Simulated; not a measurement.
**In2BiSb: what a guessed cell relaxes into**

Aim: relax a trial structure of In2BiSb and see where it ends.

Computed with an electronic-structure code (DFT PBE, scalar-relativistic, plane waves, PAW, unless a step's input says otherwise).

2 further runs of the same task are left out: 2 that didn't finish.

## (1) The system as given

Symmetry: P3m1, No. 156, trigonal system. The conventional cell has a = 4.865 Å, b = 4.865 Å, c = 19.000 Å, α = 90.00°, β = 90.00°, γ = 120.00°. In (site symmetry 3m) has 3 Bi at 3.01 Å and 1 Sb at 3.12 Å as nearest neighbours. In (site symmetry 3m) is surrounded by 3 Sb at 2.97 Å and 1 Bi at 3.23 Å. Sb (site symmetry 3m) is surrounded by 4 In at 2.97 to 3.12 Å. Bi (site symmetry 3m) is surrounded by 4 In at 3.01 to 3.23 Å.

As a file:

```cif
data_structure
_symmetry_space_group_name_H-M 'P 1'
_symmetry_Int_Tables_number 1
_cell_length_a 4.8654
_cell_length_b 4.8654
_cell_length_c 19.0000
_cell_angle_alpha 90.000
_cell_angle_beta 90.000
_cell_angle_gamma 120.000
_cell_volume 389.52
loop_
_atom_site_label
_atom_site_type_symbol
_atom_site_fract_x
_atom_site_fract_y
_atom_site_fract_z
_atom_site_occupancy
In1 In 0.33333 0.66667 0.55387 1
In2 In 0.66667 0.33333 0.44044 1
Sb1 Sb 0.33333 0.66667 0.38965 1
Bi1 Bi 0.66667 0.33333 0.61035 1
```

A structure generator made this guess: Janus sheet modelled on a layer of CdP, with In on the Cd sites and Sb on the P sites. Its size is a rough estimate.

Only a and b are periodic; c spans vacuum, so the box's volume, pressure and space group aren't properties of the sheet.

## (2) A first look at the guess

Contents of input.yaml:

```yaml
crystal:
  lattice:
    - [4.86542417, 0.0, 0.0]
    - [-2.43271209, 4.21358133, 0.0]
    - [0.0, 0.0, 19.0]
  atoms:
    - { symbol: In, position: [0.33333333, 0.66666667, 0.5538731] }
    - { symbol: In, position: [0.66666667, 0.33333333, 0.44044269] }
    - { symbol: Sb, position: [0.33333333, 0.66666667, 0.3896517] }
    - { symbol: Bi, position: [0.66666667, 0.33333333, 0.6103483] }
  periodic: [true, true, false]
basis:
  ecutwfc: 420
kpoints:
  mp_grid: { grid: [6, 6, 1] }
hamiltonian:
  xc: pbe
scf:
  occupations: { method: gaussian, width: 0.1 }
  lower_state_search: "off"
output:
  forces: true
  stress: true
  eigenvalues: true
```

Command:

```
> dft run input.yaml --threads 1 --pin off --max-ram 2560MiB --backend cpu --events-out ev --progress --plain --runs-dir out
```

Log, shortened:

```text
[...]
SCF converged after 6 iterations
Free energy (F): -30076.365029 eV
[...]
E sigma→0 (E₀):  -30076.363454 eV
Entropy (-TS):   -0.003151 eV (-0.788 meV/atom)
Fermi energy:    -4.477648 eV
[...]
--- Forces (eV/Å), atoms counted from 1 ---
  atom   1  In     0.00000000     0.00000000    -0.12146890
  atom   2  In     0.00000000    -0.00000000     0.00624211
  atom   3  Sb    -0.00000000     0.00000000    -0.02560952
  atom   4  Bi     0.00000000    -0.00000000     0.14083248
[...]
--- 2D stress c σ (N/m, compression-positive) ---
       -1.682218       0.000000       0.000000
        0.000000      -1.682218       0.000000
        0.000000       0.000000       0.000000
  P = ½ c Tr σ = -1.6822 N/m
--- Band table (eV; the first three rows and the last of 7) ---
[...]
  ° read free of the cell's end (the report's vacuum.weakly_bound_levels)
```

It took 24 s on 1 thread of Arm Neoverse N1, shared host; peak memory 0.69 GiB.

Read-out: largest force 0.14 eV/Å, gap on this mesh none (metal). A guess like this is first relaxed loosely on the coarse mesh.

## (3) Rough relaxation on the coarse mesh

input.yaml: that of step 2 with these lines changed.

```diff
@@ -24 +24,6 @@
   eigenvalues: true
+relax:
+  adjacent_minimum: "off"
+  f_tol: 0.04
+  max_steps: 70
+  cell: { stress_2d_tol: 0.16 }
```

Command:

```
> dft run input.yaml --threads 1 --pin off --max-ram 2560MiB --backend cpu --events-out ev --progress --plain --runs-dir out
```

Log:

```text
Warning: crystal.periodic: the lattice vector that does not repeat stood 0.000° off the slab's normal, 19.000 Å along it as the deck builds it. The run solves the slab on a vector along the normal, 32.186 Å long, with every atom where it was (on the deck's vector they left 14.81 Å outside them, and the widest stretch free of ions among them is 2.16 Å). A fractional position that the run reports is one of the run's cell, which starts as this one, and not of the deck's: it goes into a deck with that cell's vectors. The slab on that cell runs as it stands in a deck that lists each atom with its symbol and moment, types crystal.periodic and leaves out crystal.checkpoint, crystal.saddle_side, crystal.structure_sha256, crystal.space_group, crystal.setting, crystal.reduce_to_primitive, crystal.supercell, crystal.defects and each atom's wyckoff. Where those keys changed the vectors of the plane, lay the indices of each lattice_plane and lattice_line anew on these rows. Along the normal they count this vector already. An outside_sphere can name other atoms there (type this run's as sites). In the order of the run's atom list the slab is: crystal.lattice: [[4.86542417, 0.0, 0.0], [-2.43271209, 4.21358133, 0.0], [0.0, -0.0, 32.186470799999995]]; position: [0.3333333299999999, 0.66666667, 0.32695690575681263]; position: [0.66666667, 0.33333333, 0.25999778484567504]; position: [0.3333333299999999, 0.66666667, 0.2300153485606754]; position: [0.66666667, 0.33333333, 0.3602947888278575];
Warning: the atoms were moved onto the symmetric positions of the space group found under crystal.symmetry.tolerance 1.0e-5 (fractional; no operation is sought that the atoms, as they stand in a round, miss by more than twice it, and no atom is moved by as much as it), and the run uses the moved positions. Before a round's move an operation carried an atom to 4.87e-8 Å from where it should land, the largest such distance. Atom 0 (counting from 0) moved farthest, by 2.81e-8 Å; the longest move in fractions of the cell, of whichever atom, is 4.7e-4 of the tolerance, in 1 round. To run the atoms as typed, lower crystal.symmetry.tolerance until the operations that they miss are no longer found, or set crystal.symmetry.detect: false (a key that needs symmetry detection or time reversal refuses this as the deck is read). The cell that the run holds for the slab and the positions used, fractions of it, in the order of the run's atom list, to be typed as slab_cell_height_set says: crystal.lattice: [[4.865424400127887, 2.8867512301441715e-9, 0.0], [-2.4327122025639434, 4.213581129260038, 0.0], [0.0, 0.0, 32.186470799999995]]; position: [0.3333333333333333, 0.6666666666666667, 0.32695690575681263]; position: [0.6666666666666666, 0.3333333333333333, 0.25999778484567504]; position: [0.3333333333333333, 0.6666666666666667, 0.2300153485606754]; position: [0.6666666666666666, 0.3333333333333333, 0.3602947888278575]; The lattice was moved too: crystal.lattice misses the space group found at crystal.symmetry.tolerance 1.0e-5 in a digit that the deck types, which is why this is a warning: making the lattice exact moves one of its numbers by a whole unit of that number's last typed decimal, or more. The operation that it misses by the most changes a squared length by the fraction 1.65e-7. The run uses the lattice that is a stretch of the typed one, with no rotation, onto the one that keeps every operation to a double's rounding (on a very oblique basis the stretch itself rounds by more); the deck's lattice vector that moved farthest moved by 2.30e-7 Å. To run the lattice as typed, set crystal.symmetry.tolerance under 2.37e-9, the least fraction by which an operation that the lattice misses changes a squared length (the same key also sets how far an atom may lie from its image, so lowering it can lose operations that the atoms keep only within it), or set crystal.symmetry.detect: false, as for the atoms. crystal.lattice made exact, in Å and degrees: [[4.865424400127887, 2.8867512301441715e-9, 0.0], [-2.4327122025639434, 4.213581129260038, 0.0], [0.0, 0.0, 32.186470799999995]]. It is of the cell that the run set for the slab: pasted over the deck's crystal.lattice together with the atoms' positions on it (this notice's atoms.positions_frac where the atoms moved, else slab_cell_height_set's deck.positions_frac) it runs the same cell (given as lengths and angles, that cell in the form's own orientation, a rigid turn of the misfit's size from the one run here, for which a checkpoint.post_process_only pass over this run's state can be refused: where this run relaxes nothing, give such a pass this deck's own crystal.lattice, as typed; behind a relaxation, as crystal.lattice, the state's own cell, identity.cell in its checkpoint.json), and a matrix so pasted ends this notice, except on a very skew basis of the lattice, where the rounding of the pasted numbers themselves can read as a misfit: the cell is then moved again, and that move is told again. The lattice as run is in this notice's lattice.as_run_ang field (Run.prep()["deck_notices"] in Python, the deck_notice line of an events file, deck_notices of dft run --dry-run=json, or deck_notices in record.json in the deck's checkpoint.write directory).
Warning: RAYON_NUM_THREADS=1 ignored (pool sized by the plan → 1); use --threads N
crystal.periodic: the lattice vector that does not repeat stood 0.000° off the slab's normal, 19.000 Å along it as the deck builds it. The run solves the slab on a vector along the normal, 32.186 Å long, with every atom where it was (on the deck's vector they left 14.81 Å outside them, and the widest stretch free of ions among them is 2.16 Å). A fractional position that the run reports is one of the run's cell, which starts as this one, and not of the deck's: it goes into a deck with that cell's vectors. The slab on that cell runs as it stands in a deck that lists each atom with its symbol and moment, types crystal.periodic and leaves out crystal.checkpoint, crystal.saddle_side, crystal.structure_sha256, crystal.space_group, crystal.setting, crystal.reduce_to_primitive, crystal.supercell, crystal.defects and each atom's wyckoff. Where those keys changed the vectors of the plane, lay the indices of each lattice_plane and lattice_line anew on these rows. Along the normal they count this vector already. An outside_sphere can name other atoms there (type this run's as sites). In the order of the run's atom list the slab is: crystal.lattice: [[4.86542417, 0.0, 0.0], [-2.43271209, 4.21358133, 0.0], [0.0, -0.0, 32.186470799999995]]; position: [0.3333333299999999, 0.66666667, 0.32695690575681263]; position: [0.66666667, 0.33333333, 0.25999778484567504]; position: [0.3333333299999999, 0.66666667, 0.2300153485606754]; position: [0.66666667, 0.33333333, 0.3602947888278575];
Engine: dft, aarch64-unknown-linux-gnu
Pseudopotentials: kind: paw
Pseudopotential: In, paw, valence charge 13, recommended cutoff 420 eV (normal), In.paw
Pseudopotential: Sb, paw, valence charge 15, recommended cutoff 420 eV (normal), Sb.paw
Pseudopotential: Bi, paw, valence charge 15, recommended cutoff 420 eV (normal), Bi.paw
Functional definition: PBE
  parameter kappa = 0.804
  parameter beta = 0.06672455060314922
  exchange = pbe_x(kappa = kappa, mu = beta*pi^2/3)
  correlation = pbe_c(beta = beta)
Crystal: 4 atoms, lattice volume = 659.850 Å³
Basis set: ecut = 420 eV, 12857 PW (Γ), exchange–correlation on 72×72×432 points (8 copies of the dense FFT grid, shifted against one another)
Bands: 34, of which v1, the nominal top of the filled ones, is band 28 counted from 1 (27 counted from 0)
Symmetry: 6 space group operations
Space group: P3m1 (ITA 156), of the structure as read, at distance tolerance 8.7e-5 Å
k-points: 7 of 36 (time reversal used)
Non-local potential: In, projectors of the file, l = 0: 2, l = 1: 2, l = 2: 2, l = 3: 2
Non-local potential: Sb, projectors of the file, l = 0: 2, l = 1: 2, l = 2: 2, l = 3: 2
Non-local potential: Bi, projectors of the file, l = 0: 2, l = 1: 2, l = 2: 2, l = 3: 2
PAW form: soft (Blöchl's): semilocal exchange-correlation on the pseudo side does not see the compensation charge
PAW one-centre angular grid: In, 590 points (default); XC on 64 Gauss nodes
PAW one-centre angular grid: Sb, 590 points (default); XC on 64 Gauss nodes
PAW one-centre angular grid: Bi, 590 points (default); XC on 64 Gauss nodes
Initial density: superposition of atomic densities (neutral atoms: chi_scale 0, normalization atom), corrected by the library's trained network
Initial wavefunctions: pseudopotential atomic-orbital guess
Functional: x = pbe(κ = 0.804, μ = 0.2195149727645171), c = pbe(β = 0.06672455060314922)
SCF iter   1: F=—  HF=-30076.362845 eV  |F-HF|=—  |Δ(HF+E_count)|=         —  Δρ=7.36e-4  dr2=8.64e-3  ethr=1.77e-3  ⟨swp⟩=9.4  Hψ=1303  notcnv=0
preconditioner: auto → LDOS  [insulator: Δε(μ)=0.292 eV  Ē_g=12.707 eV  σ=0.100 eV  W_gap=0.50  n_scr=84 (ndim 8)  ℏωp=8.7 eV  f_vac=0.746  D(μ)=0.63/eV (n_scr^D=4)  ε∞_Penn≈1.5  β→1.0]
SCF iter   2: F=—  HF=-30076.368279 eV  |F-HF|=—  |Δ(HF+E_count)|=   5.43e-3  Δρ=6.79e-4  dr2=1.61e-2  ethr=1.54e-5  ⟨swp⟩=3.9  Hψ=625  notcnv=0  defer=6
SCF iter   3: F=—  HF=-30076.365201 eV  |F-HF|=—  |Δ(HF+E_count)|=   3.08e-3  Δρ=2.08e-4  dr2=8.56e-4  ethr=1.54e-5  ⟨swp⟩=2.7  Hψ=447  notcnv=0  defer=6
SCF iter   4: F=—  HF=-30076.365031 eV  |F-HF|=—  |Δ(HF+E_count)|=   1.70e-4  Δρ=5.48e-5  dr2=3.36e-5  ethr=1.53e-6  ⟨swp⟩=3.0  Hψ=504  notcnv=0  defer=6
SCF iter   5: F=—  HF=-30076.365028 eV  |F-HF|=—  |Δ(HF+E_count)|=   2.21e-6  Δρ=9.84e-6  dr2=7.75e-7  ethr=5.99e-8  ⟨swp⟩=3.3  Hψ=533  notcnv=0  defer=4
iter 6 did not close the SCF: its close was put off until two iterations running show no level that it waits for move by more than its bar (scf_convergence_deferred on its scf_iter line)
SCF iter   6: F=-30076.365029 eV  HF=-30076.365029 eV  |F-HF|=7.86e-8  |Δ(HF+E_count)|=   4.52e-7  Δρ=3.35e-6  dr2=9.42e-8  ethr=1.79e-10  ⟨swp⟩=18.6  Hψ=1576  notcnv=0
iter 7 did not close the SCF: its close was put off until two iterations running show no level that it waits for move by more than its bar (scf_convergence_deferred on its scf_iter line)
SCF iter   7: F=-30076.365029 eV  HF=-30076.365029 eV  |F-HF|=1.64e-8  |Δ(HF+E_count)|=   1.06e-7  Δρ=8.88e-7  dr2=8.43e-9  ethr=1.68e-10  ⟨swp⟩=4.6  Hψ=983  notcnv=0
SCF iter   8: F=-30076.365029 eV  HF=-30076.365029 eV  |F-HF|=2.00e-9  |Δ(HF+E_count)|=   1.82e-8  Δρ=2.55e-7  dr2=1.57e-9  ethr=1.51e-11  ⟨swp⟩=2.9  Hψ=896  notcnv=0
SCF 1 converged in 8 iterations: F = -30076.365029 eV  dr2 = 1.57e-9
relax step   1: F+E_penalty+E_count = -30076.36502903 eV  Δ(F+E_penalty+E_count) = +0.000e0 eV  max|allowed force component| = 1.409e-1 eV/Å  Δτ_max = 0.0000 Å  P = -1.682 N/m  Ω = 659.850 Å³  fix = [c, alpha, beta]  reactions: c -0.000 N/m  (8 SCF iters, dr2 threshold 1.00e-7 eV, accepted)
[... 14 lines left out ...]
relax step   2: F+E_penalty+E_count = -30076.43280104 eV  Δ(F+E_penalty+E_count) = -6.777e-2 eV  max|allowed force component| = 2.078e-1 eV/Å  Δτ_max = 0.0824 Å  P = -0.884 N/m  Ω = 631.877 Å³  energy of the carried Pulay correction = +1.137e-3 eV  fix = [c, alpha, beta]  reactions: c -0.000 N/m  (7 SCF iters, dr2 threshold 4.00e-7 eV, accepted)
[... 11 lines left out ...]
relax step   3: F+E_penalty+E_count = -30076.43338243 eV  Δ(F+E_penalty+E_count) = -5.814e-4 eV  max|allowed force component| = 4.005e-1 eV/Å  Δτ_max = 0.0606 Å  P = +0.497 N/m  Ω = 611.374 Å³  energy of the carried Pulay correction = +2.002e-3 eV  fix = [c, alpha, beta]  (6 SCF iters, dr2 threshold 4.00e-7 eV, rejected (line search))
[... 15 lines left out ...]
relax step   4: F+E_penalty+E_count = -30076.44799834 eV  Δ(F+E_penalty+E_count) = -1.520e-2 eV  max|allowed force component| = 2.771e-2 eV/Å  Δτ_max = 0.0236 Å  P = -0.248 N/m  Ω = 621.842 Å³  energy of the carried Pulay correction = +1.557e-3 eV  fix = [c, alpha, beta]  reactions: c -0.000 N/m  (10 SCF iters, accepted)
[... 11 lines left out ...]
relax step   5: F+E_penalty+E_count = -30076.44942772 eV  Δ(F+E_penalty+E_count) = -1.429e-3 eV  max|allowed force component| = 2.261e-3 eV/Å  Δτ_max = 0.0071 Å  P = +0.021 N/m  Ω = 616.628 Å³  energy of the carried Pulay correction = +1.778e-3 eV  fix = [c, alpha, beta]  reactions: c +0.000 N/m  (6 SCF iters, dr2 threshold 7.65e-8 eV, accepted)
[... 11 lines left out ...]
relax step   6: F+E_penalty+E_count = -30076.44759427 eV  Δ(F+E_penalty+E_count) = +1.833e-3 eV  max|allowed force component| = 2.293e-3 eV/Å  Δτ_max = 0.0000 Å  P = +0.020 N/m  Ω = 616.628 Å³  fix = [c, alpha, beta]  reactions: c +0.000 N/m  stress off target by 2.02e-2 N/m on what of the cell is left free  SCF on the basis re-selected at this cell (its energy is not comparable with the rows above)  (6 SCF iters)
basis re-selected at this cell: Δ(F+E_penalty+E_count) = +1.833e-3 eV, ΔP = -0.000 N/m vs the last step (what re-selecting the basis moved, of the pressure what is left beyond the Pulay correction that the steps carried, after the strain that the cell walked since its last selection, with what the two solves' SCF thresholds leave and, on support functions, any second-order correction that the steps lacked; it is no measure of the basis error at this ecutwfc). The dense FFT grid was sized anew with the basis: this SCF ran on 32×32×216 points, the steps before it on 36×36×216, so part of this shift can come from that change (see relax.cell in the input reference). This SCF's stress stands 2.02e-2 N/m from its target on what of the cell is left free (relax.cell.stress_2d_tol is 1.60e-1 N/m) and its largest allowed force component is 2.29e-3 eV/Å (relax.f_tol is 4.00e-2 eV/Å): within both
SCF converged after 6 iterations
Free energy (F): -30076.447594 eV
Harris-Foulkes:  -30076.447594 eV  (|F-HF|=3.49e-10)
Internal energy: -30076.444415 eV  (E = F + TS)
E sigma→0 (E₀):  -30076.446005 eV
Entropy (-TS):   -0.003179 eV (-0.795 meV/atom)
Fermi energy:    -4.177846 eV
--- Per-component energies (eV) ---
  E_band       = -1112.283057
  E_kinetic    = 992.954094
  E_local      = -94672.115614  (includes V_loc(G=0)·N_el)
  E_nonlocal   = 1654.388033
  E_hartree    = 46367.511473
  E_xc         = -718.378306
  E_vxc        = -436.365156  (∫ρ·V_xc dr)
  E_paw        = -23547.701971  (= ΣΔE_a)
  E_vpaw       = -1386.168034  (= ΣTr[D̂ρ^β])
  E_aug_tail   = -0.000388  (compensation charges beyond the density's cutoff)
  E_ewald      = 39846.898264
  E_smearing   = -0.003179  (= −TS)
  E_closure    = 0.000000  (closes the sum)
  Σ components = -30076.447594   (vs F -30076.447594, Δ=0.00e0)
--- Forces (eV/Å), atoms counted from 1 ---
  atom   1  In     0.00000000     0.00000000    -0.00229310
  atom   2  In    -0.00000000    -0.00000000     0.00095953
  atom   3  Sb     0.00000000     0.00000000     0.00059435
  atom   4  Bi    -0.00000000    -0.00000000     0.00073877
  max |Σ_I F_I| component: 4.52e-7 eV/Å
--- 2D stress c σ (N/m, compression-positive) ---
        0.020202      -0.000000      -0.000000
       -0.000000       0.020202       0.000000
       -0.000000       0.000000       0.000000
  P = ½ c Tr σ = 0.0202 N/m
--- Band table (eV; the first three rows and the last of 7) ---
  k-point 0: bands = ["-32.8551", "-32.8551", "-32.8445", "-32.8415", "-32.8415", "-26.6072", "-26.6072", "-26.5985", "-26.5841", "-26.5841", "-19.0066", "-18.9848", "-18.9848", "-18.9785", "-18.9785", "-18.8220", "-18.8220", "-18.8129", "-18.7445", "-18.7445", "-15.3591", "-14.0242", "-9.2639", "-6.1006", "-5.1341", "-5.1341", "-4.8517", "-4.1776", "-4.1776", "-3.6576", "-1.7637 (-1.7636°)", "-1.1181", "-1.1181", "-0.8591"]
[... 3 lines left out ...]
  ° read free of the cell's end (the report's vacuum.weakly_bound_levels)
--- Relaxed structure (5 steps of the walk, 4 accepted, 1 SCFs on fresh bases) ---
  F+E_penalty+E_count = -30076.44759427 eV   max|allowed force component| = 2.293e-3 eV/Å   (the final SCF, on the basis selected at the relaxed cell)
  cell:  # Å, volume = 616.6282 Å³
    - [4.703375828519698, 2.790604658412703e-9, 1.3595781244777948e-81]
    - [-2.351687916676583, 4.073242949648437, -2.75926731876567e-81]
    - [8.994081101851664e-81, -1.5884603638633442e-80, 32.186470799999995]
  atoms:
    - { symbol: In, position: [0.3333333333333333, 0.6666666666666665, 0.3253034539148595] }
    - { symbol: In, position: [0.6666666666666665, 0.3333333333333332, 0.26124014432920784] }
    - { symbol: Sb, position: [0.3333333333333333, 0.6666666666666665, 0.22848855805771676] }
    - { symbol: Bi, position: [0.6666666666666665, 0.3333333333333332, 0.3622326716892364] }
```

It took 3.3 min on 1 thread of Arm Neoverse N1, shared host; peak memory 0.74 GiB.

Relaxation path:

| step | energy from step 1 (eV/cell) | largest force component (eV/Å) | area (Å²) |
| --- | --- | --- | --- |
| 1 | 0.0000 | 0.1409 | 20.501 |
| 2 | -0.0678 | 0.2078 | 19.632 |
| 3 | -0.0684 | 0.4005 | 18.995 |
| 4 | -0.0830 | 0.0277 | 19.320 |
| 5 | -0.0844 | 0.0023 | 19.158 |
| 6 | -0.0826 | 0.0023 | 19.158 |

Step 1 is the start. The plane-wave basis is chosen anew at step 6, where the geometry repeats and the energy can jump. Not accepted: step 3. The program itself set the box along c to 32.2 Å, to cut off the images.

|  | before | after |
| --- | --- | --- |
| a (Å) | 4.865 | 4.703 |
| b (Å) | 4.865 | 4.703 |
| γ (°) | 120.0 | 120.0 |
| area (Å²/atom) | 5.13 | 4.79 |
| thickness between outermost nuclei (Å) | 4.19 | 4.30 |
| shortest distance (Å) | 2.970 | 2.913 |
| layer group | p3m1 (No. 69) | p3m1 (No. 69) |

(Continued in part 2 of 2.)
